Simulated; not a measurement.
# MgBi2F8: the cost of one run

Method: DFT PBE+D3(BJ), scalar-relativistic, plane waves, PAW.

3 further runs of the same task are left out: 3 set aside as unsound or not needed.

### Step 1. Starting point

The structure is tetragonal, space group I4/mmm (No. 139). Conventional cell: a = 5.401 Å, b = 5.401 Å, c = 10.847 Å, α = 90.00°, β = 90.00°, γ = 90.00°. Bi (site symmetry 4/mmm) is surrounded by 8 F at 2.17 Å. Bi (site symmetry 4/mmm) has 8 F at 2.37 Å as nearest neighbours. Around F (site symmetry m) lie 2 Bi at 2.17 to 2.37 Å.

As a file:

```
CELL_PARAMETERS angstrom
-2.70037 2.70037 5.42347
2.70037 -2.70037 5.42347
2.70037 2.70037 -5.42347
ATOMIC_POSITIONS crystal
Bi 0.00000 0.00000 0.00000
Bi 0.50000 0.50000 0.00000
F 0.87863 0.87863 0.53184
F 0.65321 0.65321 0.53184
F 0.12137 0.12137 0.46816
F 0.65321 0.12137 0.00000
F 0.34679 0.34679 0.46816
F 0.87863 0.34679 0.00000
F 0.34679 0.87863 0.00000
F 0.12137 0.65321 0.00000
```

It goes back to an entry of the Materials Project, which need not be the stable form.

This cell was relaxed beforehand with the same method: volume 15.82 Å³/atom, gap on the mesh 0.98 eV.

Reference energy of this cell: -31258.3847 eV (10 atoms, 6×6×6 mesh, zero smearing).

### Step 2. Next: 1 Mg put on empty site 1 in one host cell

The empty site lies 2.42 Å from the nearest host atom; the cell of 1 host cell is widened for the start only if the site is tight.

The cell holds 2 Bi, 8 F, 1 Mg: a = 6.633 Å, b = 6.633 Å, c = 6.633 Å, α = 131.95°, β = 131.95°, γ = 70.30°.

### Step 3. Probe: one point at the start

input.yaml reads:

```yaml
crystal:
  lattice:
    - [-2.7003738359, 2.7003738359, 5.4234698698]
    - [2.7003738359, -2.7003738359, 5.4234698698]
    - [2.7003738359, 2.7003738359, -5.4234698698]
  atoms:
    - { symbol: Bi, position: [0.0, 0.0, 0.0] }
    - { symbol: Bi, position: [0.5, 0.5, 0.0] }
    - { symbol: F, position: [0.8786332016, 0.8786332016, 0.5318395154] }
    - { symbol: F, position: [0.6532063138, 0.6532063138, 0.5318395154] }
    - { symbol: F, position: [0.1213667984, 0.1213667984, 0.4681604846] }
    - { symbol: F, position: [0.6532063138, 0.1213667984, 0.0] }
    - { symbol: F, position: [0.3467936862, 0.3467936862, 0.4681604846] }
    - { symbol: F, position: [0.8786332016, 0.3467936862, 0.0] }
    - { symbol: F, position: [0.3467936862, 0.8786332016, 0.0] }
    - { symbol: F, position: [0.1213667984, 0.6532063138, 0.0] }
    - { symbol: Mg, position: [0.25, 0.75, 0.5] }
basis:
  ecutwfc: 420
kpoints:
  mp_grid: { grid: [6, 6, 6] }
hamiltonian:
  xc: pbe
  dispersion: d3bj
scf:
  occupations: { method: gaussian, width: 0.1 }
output:
  forces: true
  stress: true
  eigenvalues: true
```

Command:

```console
dft run input.yaml --threads 2 --pin off --max-ram 5120MiB --backend cpu --events-out ev --progress --plain --runs-dir out
```

**Question.** How long does this run take on 2 threads of Arm Neoverse V1, shared host, and how much memory does it need?

About 12 s, with a peak of 0.52 GiB.
